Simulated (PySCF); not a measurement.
# PBE/def2-TZVP (core potential) run of NaI (Sodium Iodide)

Aim: the vertical ionisation energy of NaI (Sodium Iodide) at PBE/def2-TZVP (core potential), from 2 runs. Input form: a Python script.

The calculation is run with PySCF 2.14.0.

4 further runs of the same task are left out: 4 set aside as unsound or not needed.

### 1 The molecule

The species is NaI (2 atoms), meant as a singlet with charge 0. SMILES: `[Na][I]`. The coordinates come from a PBE0-D4/def2-TZVP relaxation.

Bond lengths: Na1–I2 2.715 Å.

### 2 A single-point energy at PBE/def2-TZVP (core potential)

Input file job.py:

```python
from pyscf import gto, dft

mol = gto.Mole()
mol.atom = '''
Na   0.000000   0.000000   0.044310
I    0.000000   0.000000   2.758810
'''
mol.ecp = {'I': 'def2-svp'}
mol.max_memory = 1860
mol.verbose = 3
mol.basis = 'def2-tzvp'
mol.charge = 0
mol.build()

mf = dft.RKS(mol, xc='pbe')
mf.conv_tol = 1e-10
mf.grids.level = 5
mf.kernel()
if not mf.converged:
    mf = mf.newton().run(mf.mo_coeff, mf.mo_occ)

energy = mf.e_tot
print(f'total energy: {energy:.8f} hartree')
```

The run is started by

```sh
OMP_NUM_THREADS=1 python job.py
```

Standard output:

```text
converged SCF energy = -459.943825115143
total energy: -459.94382512 hartree
```

Wall time 6.6 s (1 thread of Arm Neoverse V1, shared host); peak memory 0.38 GiB.

### 3 The doublet cation at the same level

Input file run.py:

```python
from pyscf import gto, dft

mol = gto.M(
    atom='''
Na   0.000000   0.000000   0.044310
I    0.000000   0.000000   2.758810
''',
    charge=1,
    max_memory=1860,
    verbose=3,
    basis='def2-tzvp',
    ecp={'I': 'def2-svp'},
    spin=1,
)

mf = dft.UKS(mol)
mf.xc = 'pbe'
mf.grids.level = 5
mf.conv_tol = 1e-10
mf.kernel()
if not mf.converged:
    mf = mf.newton().run(mf.mo_coeff, mf.mo_occ)

e_final = mf.e_tot
print(f'total energy: {e_final:.8f} hartree')
```

The run is started by

```sh
OMP_NUM_THREADS=1 python run.py
```

Standard output:

```text
WARN: HOMO -1.0764284571631 >= LUMO -1.07642845716309

WARN: HOMO -0.426735240297241 >= LUMO -0.426702359501503

converged SCF energy = -459.64186291406  <S^2> = 0.75235752  2S+1 = 2.0023561
total energy: -459.64186291 hartree
```

Wall time 12 s (1 thread of Arm Neoverse V1, shared host); peak memory 0.39 GiB.

### 4 Results

Level: PBE/def2-TZVP (core potential).

| quantity | value |
| --- | --- |
| singlet NaI: total energy | -459.94383 Eh |
| singlet NaI: dipole moment | 8.51 D |
| singlet NaI: HOMO energy | -4.91 eV |
| singlet NaI: LUMO energy | -2.40 eV |
| singlet NaI: HOMO–LUMO gap | 2.51 eV |
| doublet cation: total energy | -459.64186 Eh |
| doublet cation: HOMO energy (highest over α and β) | -11.75 eV |
| doublet cation: LUMO energy (lowest over α and β) | -11.62 eV |
| doublet cation: ⟨S²⟩ | 0.752 |
| vertical ionisation energy (to the doublet cation) | 8.217 eV |

**Reading.** Removing an electron at fixed nuclei costs 8.22 eV (793 kJ/mol). −ε(HOMO) before ionisation, 4.91 eV, is 3.31 eV below this ionisation energy.
